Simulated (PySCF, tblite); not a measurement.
# C4H9AsOSi: geometry, infrared bands and NMR shifts

Wanted: the infrared bands and NMR shifts of C4H9AsOSi (`C=C([SiH3])[C@H]([AsH2])C=O`), by calculation.

The runs use tblite 0.8.0 and PySCF 2.14.0, with density-fitted response routines of our own; the level of theory stands in each step. All values are computed, except where a source is named. Atoms count from 0, in the outputs and in this text.

## 1. The molecule as given

16 atoms, charge 0, multiplicity 1; geometry from: force field or distance geometry start.

Bonds of the start (Å): C0–C1 1.35, C1–Si2 1.86, C1–C3 1.47, C3–As4 1.93, C3–C5 1.50, C5–O6 1.22, C0–H7 1.10, C0–H8 1.09, Si2–H9 1.47, Si2–H10 1.46, Si2–H11 1.48, C3–H12 1.12, As4–H13 1.55, As4–H14 1.56, C5–H15 1.10.

## 2. Relaxing the molecule with GFN2-xTB

The job: settings as JSON, then the geometry in Å.

```
{"job": {"kind": "relax", "xc": "GFN2-xTB", "basis": "xTB"}, "charge": 0, "multiplicity": 1}
C      0.410100    -1.514000    -1.312600
C      0.221900    -0.573300    -0.358900
Si     1.529600    -0.491400     0.954500
C     -0.932200     0.331000    -0.339900
As    -0.507600     2.213300    -0.418500
C     -1.872600     0.039700     0.792100
O     -1.659700    -0.854500     1.597400
H      1.303300    -2.151000    -1.258300
H     -0.309700    -1.636700    -2.117800
H      2.718600    -1.153300     0.392200
H      1.889200     0.879300     1.303100
H      1.130300    -1.299000     2.131500
H     -1.517400     0.077200    -1.257900
H      0.277500     2.749500     0.802400
H      0.065900     2.704000    -1.787500
H     -2.754900     0.688000     0.866900
```

Launch:

```bash
OMP_NUM_THREADS=1 python probes_run.py task.json out
```

The driver reads the jobs from task.json and runs them one after another.

What it wrote:

```text
step      E/eV     max force
  0    -576.66895    4.240
  1    -577.03791    3.289
  2    -577.52422    1.805
  3    -577.68242    1.388
  4    -577.79750    1.077
  5    -577.90620    0.878
  6    -577.99053    0.587
  7    -578.02224    0.509
  8    -578.04945    0.336
  9    -578.06087    0.251
 10    -578.07014    0.252
 11    -578.07718    0.204
 12    -578.08468    0.281
 13    -578.09399    0.405
 14    -578.10631    0.441
 15    -578.11857    0.336
 16    -578.12761    0.236
 17    -578.13331    0.182
 18    -578.13830    0.183
 19    -578.14475    0.224
 20    -578.15179    0.197
 21    -578.15841    0.222
 22    -578.16456    0.208
 23    -578.17104    0.242
 24    -578.17862    0.314
 25    -578.18643    0.265
 26    -578.19275    0.196
 27    -578.19769    0.189
 28    -578.20239    0.197
 29    -578.20605    0.469
 30    -578.21069    0.240
 31    -578.21485    0.139
 32    -578.22172    0.259
 33    -578.22519    0.217
 34    -578.23613    0.300
 35    -578.24478    0.274
 36    -578.25009    0.605
 37    -578.25859    0.173
 38    -578.26289    0.162
 39    -578.27227    0.246
 40    -578.27766    0.286
 41    -578.28706    0.219
 42    -578.29256    0.232
 43    -578.29706    0.263
 44    -578.30099    0.429
 45    -578.30690    0.246
 46    -578.31584    0.208
 47    -578.32340    0.199
 48    -578.32885    0.221
 49    -578.33570    0.270
 50    -578.34125    0.230
 51    -578.34571    0.173
 52    -578.34859    0.127
 53    -578.35137    0.213
 54    -578.35459    0.293
 55    -578.35815    0.238
 56    -578.36135    0.143
 57    -578.36369    0.129
 58    -578.36529    0.191
 59    -578.36666    0.205
 60    -578.36808    0.145
 61    -578.36953    0.083
 62    -578.37079    0.096
 63    -578.37171    0.100
 64    -578.37243    0.078
 65    -578.37318    0.081
 66    -578.37408    0.110
 67    -578.37493    0.106
 68    -578.37550    0.059
 69    -578.37587    0.043
 70    -578.37630    0.092
 71    -578.37697    0.142
 72    -578.37787    0.146
 73    -578.37867    0.083
 74    -578.37919    0.066
 75    -578.37956    0.069
 76    -578.37998    0.103
 77    -578.38047    0.097
 78    -578.38088    0.052
 79    -578.38114    0.039
 80    -578.38134    0.054
 81    -578.38155    0.056
 82    -578.38179    0.035
 83    -578.38200    0.033
 84    -578.38219    0.045
 85    -578.38238    0.063
 86    -578.38260    0.058
 87    -578.38281    0.034
 88    -578.38297    0.030
 89    -578.38307    0.042
 90    -578.38316    0.052
 91    -578.38331    0.054
 92    -578.38358    0.046
 93    -578.38405    0.060
 94    -578.38466    0.084
 95    -578.38531    0.069
 96    -578.38578    0.047
 97    -578.38611    0.055
 98    -578.38654    0.083
 99    -578.38724    0.137
100    -578.38809    0.149
101    -578.38837    0.114
102    -578.38922    0.031
103    -578.38944    0.060
104    -578.38975    0.119
105    -578.39005    0.122
106    -578.39060    0.123
107    -578.39103    0.060
108    -578.39129    0.028
109    -578.39140    0.029
110    -578.39155    0.063
111    -578.39181    0.082
112    -578.39213    0.097
113    -578.39242    0.055
114    -578.39261    0.034
115    -578.39276    0.027
116    -578.39290    0.028
117    -578.39313    0.028
118    -578.39333    0.031
119    -578.39352    0.029
120    -578.39365    0.029
121    -578.39380    0.030
122    -578.39400    0.035
123    -578.39421    0.030
124    -578.39437    0.024
125    -578.39447    0.025
126    -578.39459    0.029
127    -578.39481    0.047
128    -578.39523    0.061
129    -578.39580    0.058
130    -578.39628    0.044
131    -578.39650    0.037
132    -578.39661    0.037
133    -578.39671    0.031
134    -578.39683    0.023
135    -578.39693    0.023
136    -578.39704    0.031
137    -578.39718    0.036
138    -578.39734    0.033
139    -578.39748    0.019
140    -578.39755    0.017
141    -578.39757    0.016
142    -578.39758    0.012
143    -578.39759    0.006
```

Relaxation path: (not every step is listed)

| step | energy from step 0 (eV) | largest force (eV/Å) |
| --- | --- | --- |
| 0 | 0.0000 | 4.2403 |
| 1 | -0.3690 | 3.2892 |
| 2 | -0.8553 | 1.8052 |
| 3 | -1.0135 | 1.3881 |
| 4 | -1.1286 | 1.0774 |
| 5 | -1.2373 | 0.8778 |
| 6 | -1.3216 | 0.5874 |
| 7 | -1.3533 | 0.5092 |
| 8 | -1.3805 | 0.3362 |
| 21 | -1.4895 | 0.2224 |
| 34 | -1.5672 | 0.3000 |
| 47 | -1.6544 | 0.1992 |
| 60 | -1.6991 | 0.1453 |
| 73 | -1.7097 | 0.0829 |
| 86 | -1.7137 | 0.0585 |
| 99 | -1.7183 | 0.1374 |
| 112 | -1.7232 | 0.0971 |
| 125 | -1.7255 | 0.0253 |
| 138 | -1.7284 | 0.0327 |
| 139 | -1.7285 | 0.0193 |
| 140 | -1.7286 | 0.0168 |
| 141 | -1.7286 | 0.0157 |
| 142 | -1.7286 | 0.0116 |
| 143 | -1.7286 | 0.0062 |

Distances of close pairs at the start and the end, largest changes first:

```
   bond  before (Å)  after (Å)  change (Å)
 C3–As4       1.931      2.047      +0.116
As4–H14       1.563      1.503      -0.060
As4–H13       1.547      1.493      -0.054
 C1–Si2       1.855      1.898      +0.042
  C3–C5       1.500      1.464      -0.036
  C0–C1       1.353      1.327      -0.026
Si2–H11       1.482      1.458      -0.024
  C0–H7       1.098      1.076      -0.022
```

The next job starts from the end point, and lists it.

## 3. Infrared spectrum with GFN2-xTB

The job: settings as JSON, then the geometry in Å.

```
{"job": {"kind": "ir", "xc": "GFN2-xTB", "basis": "xTB"}, "charge": 0, "multiplicity": 1}
C      0.582633    -1.139168    -1.525683
C      0.227995    -0.550970    -0.390076
Si     1.282193    -0.648842     1.184796
C     -1.050157     0.198444    -0.313500
As    -0.773698     2.192840    -0.682732
C     -1.639572     0.223107     1.026717
O     -1.038626    -0.026839     2.043540
H      1.499356    -1.697013    -1.607838
H     -0.030593    -1.096154    -2.418103
H      2.621668    -0.989619     0.661579
H      1.427407     0.658795     1.831161
H      0.859875    -1.749168     2.042921
H     -1.786405    -0.099038    -1.072102
H      0.509761     2.288277     0.074816
H      0.001778     1.896733    -1.935460
H     -2.701216     0.547558     1.068553
```

What it wrote:

```text
mode    cm-1     km/mol
  1      66.2      0.82
  2      99.3      1.19
  3     114.9      1.35
  4     137.5      2.03
  5     169.6     49.82
  6     246.6      0.97
  7     307.6      1.94
  8     324.6      2.52
  9     338.1      7.51
 10     379.0      2.85
 11     497.1     63.77
 12     577.6     43.81
 13     590.3     79.55
 14     626.6      8.17
 15     668.6     12.92
 16     703.9     44.33
 17     737.3    179.61
 18     752.2      6.77
 19     759.5    107.46
 20     839.4    328.30
 21     871.3    110.21
 22     896.5     20.91
 23     903.2     12.22
 24     941.6     17.16
 25    1009.2    125.83
 26    1039.8     52.87
 27    1058.0     22.74
 28    1206.5     16.72
 29    1272.3     33.39
 30    1356.1     12.59
 31    1419.7      1.84
 32    1667.8      2.27
 33    1724.8    328.30
 34    1936.3    557.06
 35    2002.7    492.07
 36    2140.2    416.51
 37    2219.4    245.08
 38    2300.1    296.30
 39    2714.6    155.73
 40    2859.5     56.73
 41    3023.6     60.75
 42    3119.1     26.64
```

Which atoms move in the most intense modes:

```
cm⁻¹  km/mol                         atoms
 737   179.6  H10 33 %, H11 31 %, Si2 10 %
 839   328.3   H11 40 %, H9 37 %, H10 16 %
1725   328.3              C5 61 %, O6 38 %
1936   557.1                      H14 98 %
2003   492.1                      H13 98 %
2140   416.5                       H9 94 %
2219   245.1                      H10 93 %
2300   296.3                      H11 95 %
```

## 4. Shielding tensors: PBE0/pcSseg-1

Same as in step 3 but for these lines:

```diff
@@ -1,2 +1,2 @@
-{"job": {"kind": "ir", "xc": "GFN2-xTB", "basis": "xTB"}, "charge": 0, "multiplicity": 1}
+{"job": {"kind": "nmr", "xc": "PBE0", "basis": "pcSseg-1"}, "charge": 0, "multiplicity": 1}
 C      0.582633    -1.139168    -1.525683
```

With the program's defaults for keys left out, this is: GIAO PBE0/pcSseg-1 NMR shielding, non-relativistic, gas phase.

What it wrote:

```text
coarse grid: 61896 points
cycle   1  E = -2757.3035817443  dE = -3.715e-03  |g| = 1.012e+00  |ddm| = 3.750e+00
cycle   2  E = -2756.9048567214  dE =  3.987e-01  |g| = 1.678e+00  |ddm| = 2.322e+00
cycle   3  E = -2757.4135795773  dE = -5.087e-01  |g| = 3.509e-01  |ddm| = 1.977e+00
cycle   4  E = -2757.4344402556  dE = -2.086e-02  |g| = 9.062e-02  |ddm| = 3.196e-01
cycle   5  E = -2757.4357700209  dE = -1.330e-03  |g| = 2.825e-02  |ddm| = 1.163e-01
cycle   6  E = -2757.4359851845  dE = -2.152e-04  |g| = 8.423e-03  |ddm| = 3.812e-02
cycle   7  E = -2757.4359995084  dE = -1.432e-05  |g| = 3.240e-03  |ddm| = 9.969e-03
cycle   8  E = -2757.4360022646  dE = -2.756e-06  |g| = 6.820e-04  |ddm| = 3.635e-03
final grid: 129392 points
cycle   9  E = -2757.4359817266  dE =  5.175e-08  |g| = 1.169e-03  |ddm| = 3.558e-03
cycle  10  E = -2757.4359809976  dE =  7.290e-07  |g| = 2.269e-03  |ddm| = 2.514e-03
cycle  11  E = -2757.4359819848  dE = -9.872e-07  |g| = 1.950e-04  |ddm| = 1.785e-03
cycle  12  E = -2757.4359819926  dE = -7.831e-09  |g| = 2.383e-05  |ddm| = 1.806e-04
cycle  13  E = -2757.4359819927  dE = -1.119e-10  |g| = 1.102e-05  |ddm| = 3.076e-05
converged SCF energy = -2757.4359819927

GIAO shielding tensors (ppm)
atom      isotropic    diamagn.    paramagn.     s11        s22        s33       span
  0 C       52.502     252.261    -199.759    -61.899     68.738    150.665    212.564
  1 C       34.296     260.681    -226.385    -82.578     11.620    173.846    256.424
  2 Si     429.858     879.437    -449.579    389.237    428.671    471.666     82.429
  3 C      124.280     253.025    -128.745     96.634    119.867    156.338     59.703
  4 As    1509.952    2876.150   -1366.198   1149.729   1467.843   1912.285    762.556
  5 C      -17.830     248.821    -266.651   -116.678    -32.035     95.223    211.901
  6 O     -290.804     403.845    -694.649   -816.150   -406.746    350.484   1166.634
  7 H       25.823      30.978      -5.155     22.968     24.429     30.072      7.104
  8 H       25.535      31.598      -6.063     21.460     24.584     30.560      9.100
  9 H       27.677      29.710      -2.033     24.191     26.299     32.542      8.351
 10 H       26.833      29.499      -2.666     23.756     26.943     29.800      6.044
 11 H       26.978      28.906      -1.928     23.328     25.518     32.087      8.759
 12 H       27.503      33.466      -5.963     23.392     26.704     32.412      9.019
 13 H       27.700      29.790      -2.090     20.442     25.597     37.062     16.621
 14 H       28.378      30.072      -1.694     22.061     25.022     38.051     15.990
 15 H       21.910      27.896      -5.986     19.730     20.117     25.883      6.153
```

Wall time 62 s (1 thread of Arm Neoverse N1, shared host); peak memory 0.92 GiB.

The references, computed at this level on geometries of the same kind, shield at (ppm): ¹H TMS 31.72, ¹³C TMS 186.9, ²⁹Si TMS 349.2, ¹⁷O H2O 336.1, ⁷⁵As AsH3 1989. Their shielding less the atom's gives the shift. The references are single molecules in the gas phase, so shifts against H2O, NH3, PH3, H3PO4 or CFCl3 are not on the usual liquid scales and can be off by tens of ppm. Shifts against hydride references such as AlH4− lie on their own scale. Atoms listed in one row are averaged.

```
       atoms                                          environment  σ (ppm)  δ (ppm)
          C5                             aldehyde carbonyl carbon    -17.8    204.8
          C1                      fully substituted alkene carbon     34.3    152.6
          C0                                 terminal =CH2 carbon     52.5    134.4
          C3                 sp3 CH bonded to As, α to a carbonyl    124.3     62.6
         H15              hydrogen on an aldehyde carbonyl carbon    21.91     9.81
          H8                   hydrogen on a terminal =CH2 carbon    25.53     6.18
          H7                   hydrogen on a terminal =CH2 carbon    25.82     5.89
H9, H10, H11                    hydrogen on a silicon bonded to C    27.16     4.55
         H12  hydrogen on an sp3 CH bonded to As, α to a carbonyl    27.50     4.21
    H13, H14                   hydrogen on an arsenic bonded to C    28.04     3.68
         Si2                             silicon bonded to C, 3 H    429.9    -80.7
         As4                             arsenic bonded to C, 2 H     1510      479
          O6                                      aldehyde oxygen   -290.8    626.9
```

The run also stored atomic charges by several schemes (e):

| atoms | Mulliken | IAO | Hirshfeld | ESP fit |
| --- | --- | --- | --- | --- |
| C0 | -0.06 | -0.30 | -0.10 | -0.49 |
| C1 | -0.44 | -0.26 | -0.09 | -0.11 |
| Si2 | 0.61 | 0.61 | 0.26 | 0.33 |
| C3 | -0.46 | -0.30 | -0.08 | -0.05 |
| As4 | 0.05 | 0.23 | 0.16 | -0.19 |
| C5 | 0.36 | 0.25 | 0.13 | 0.46 |
| O6 | -0.38 | -0.38 | -0.17 | -0.42 |

Mayer bond orders: C0–C1 1.98, C1–Si2 0.83, C1–C3 0.95, C3–As4 0.90, C3–C5 0.98, C5–O6 1.91.

## 5. Results

```
                                                              quantity                                   value
                             strongest single infrared mode (GFN2-xTB)                   1936 cm⁻¹, 557 km/mol
                                          zero-point energy (GFN2-xTB)                           66.6 kcal/mol
                                ¹³C shifts against TMS (PBE0/pcSseg-1)           204.8, 152.6, 134.4, 62.6 ppm
¹H shifts against TMS (PBE0/pcSseg-1, means over atoms taken as alike)  9.81, 6.18, 5.89, 4.55, 4.21, 3.68 ppm
                               ²⁹Si shifts against TMS (PBE0/pcSseg-1)                               -80.7 ppm
                              ⁷⁵As shifts against AsH3 (PBE0/pcSseg-1)                                 479 ppm
                                ¹⁷O shifts against H2O (PBE0/pcSseg-1)                               626.9 ppm
```

What this shows: Relaxing lowered the energy by 1.729 eV in 143 steps; the close pair that moved most is C3–As4, from 1.931 to 2.047 Å. No mode is imaginary among the 42: a minimum at this level. The strongest single mode, at 1936 cm⁻¹, moves mainly H14. Unscaled tight-binding wavenumbers are off by several per cent, some by more. Its intensities can rank the bands wrongly. C5 (aldehyde carbonyl carbon) lies farthest downfield among carbon, at 204.8 ppm; the double bond to the heteroatom, with no lone-pair donor beside it, deshields it most. The most deshielded hydrogen is H15 (hydrogen on an aldehyde carbonyl carbon), at 9.81 ppm: the C=O anisotropy and electron withdrawal place aldehyde protons far downfield. At PBE0/pcSseg-1: The widest tensor belongs to O6: span 1167 ppm, with a paramagnetic part of -695 ppm. Spin-orbit coupling is left out, which matters for shieldings and couplings at and beside the heavy atoms.
